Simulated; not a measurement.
**ZrHg: optics and the fine band structure**

What do the bands imply for light and for carriers? Levels are solved on a fine mesh after the ground state. Runs: cell and atoms relaxed (PAW); reference run (PAW and LAPW).

Computed with an electronic-structure code (DFT r²SCAN, frozen-core PAW and all-electron LAPW, scalar-relativistic unless said, unless a step's input says otherwise).

## 1. Starting point

The structure is tetragonal, space group P4/mmm (No. 123). The conventional cell has a = 3.147 Å, b = 3.147 Å, c = 4.170 Å, α = 90.00°, β = 90.00°, γ = 90.00°. Around Zr (site symmetry 4/mmm) lie 8 Hg at 3.05 Å and 4 Zr at 3.15 Å. Hg (site symmetry 4/mmm) is surrounded by 8 Zr at 3.05 Å and 4 Hg at 3.15 Å.

Structure file:

```
CELL_PARAMETERS angstrom
3.14700 0.00000 0.00000
0.00000 3.14700 0.00000
0.00000 0.00000 4.17000
ATOMIC_POSITIONS crystal
Zr 0.50000 0.50000 0.50000
Hg 0.00000 0.00000 0.00000
```

Cartesian axes are those of the input's lattice vectors. The structure goes back to a database entry.

## 2. Cell and atoms relaxed, PAW

Input file input.yaml:

```yaml
crystal:
  lattice:
    - [3.147, 0.0, 0.0]
    - [0.0, 3.147, 0.0]
    - [0.0, 0.0, 4.17]
  atoms:
    - { symbol: Zr, position: [0.5, 0.5, 0.5] }
    - { symbol: Hg, position: [0.0, 0.0, 0.0] }
kpoints:
  mp_grid: { grid: [10, 10, 8] }
scf:
  occupations: { method: fermi_dirac, width: 0.1 }
hamiltonian:
  xc: r2scan
  pseudopotentials: { kind: paw }
relax:
  f_tol: 0.002
  max_steps: 80
  cell: {}
output:
  forces: true
  stress: true
```

The run is started by

```bash
$ dft run input.yaml --threads 1 --pin off --max-ram 3072MiB --backend cpu --events-out ev --progress --plain --runs-dir out
```

## 4. Reference run, fine mesh, PAW

Input file input.yaml:

```yaml
crystal:
  lattice:
    - [3.14119330003, 0.0, 0.0]
    - [0.0, 3.14119330003, 0.0]
    - [0.0, 0.0, 4.29082374358]
  atoms:
    - { symbol: Zr, position: [0.5, 0.5, 0.5] }
    - { symbol: Hg, position: [0.0, 0.0, 0.0] }
kpoints:
  mp_grid: { grid: [10, 10, 8] }
scf:
  occupations: { method: fermi_dirac, width: 0.1 }
hamiltonian:
  xc: r2scan
  pseudopotentials: { kind: paw }
output:
  forces: true
  stress: true
  eigenvalues: true
  eigenstates:
    nscf_kmesh: { grid: [16, 16, 16] }
    de_dk: true
    e_range: [-14, 14]
  optics:
    e_range: [0, 30]
    de: 0.2
    sigma: 0.1
    bands: { spectra_wanted_up_to: 30 }
    nscf_kmesh: { grid: [16, 16, 16] }
    drude_damping: 0.05
checkpoint:
  write: ck
  write_wavefunctions: false
```

## 5. Reference run, fine mesh, LAPW

input.yaml, as its differences from that of step 4:

```diff
@@ -14,3 +14,3 @@
   xc: r2scan
-  pseudopotentials: { kind: paw }
+  pseudopotentials: { kind: all_electron, lapw: { basis_error: 0.001 } }
 output:
```

(Steps that only read results are left out.)

Before running it: what results should come out? Wanted: states at the Fermi level; bare Sommerfeld coefficient; plasma energy; strongest local maximum of Im εxx; peak of the loss function along x.

**Answer**, as computed:

```
                         quantity                      value
  states at the Fermi level (PAW)       0.93 per eV and atom
      bare Sommerfeld coefficient  2.20 mJ/(K² mol of atoms)
          plasma energy (x, y, z)           6.6, 6.6, 4.1 eV
strongest local maximum of Im εxx                     3.2 eV
peak of the loss function along x                    14.3 eV
```

It is a metal with 3 bands crossing the Fermi level, 0.93 states per eV and atom there and a mean speed of 0.50 × 10⁶ m/s. These are bare band values on this mesh, without coupling to phonons. The spectra hold no excitons and no local fields. Cautions: frozen-core PAW files fitted under PBE, their cores solved anew for the functional of the run; no spin-orbit coupling on heavy atoms; filled d bands lie too high at this level, so their transitions start too early; these sums move with the mesh, by several per cent and more for small sheets; Fermi surface not resolved by the mesh.

Wall time of the runs with 2 atoms in the input: r2SCAN relaxation, 51 s on one thread of Arm Neoverse V2; r2SCAN band structure (2 runs), 11 to 13 min each on one thread of Arm Neoverse V1. This isn't a like-for-like benchmark. The hosts were shared, so the times are rough. The program was a development build.
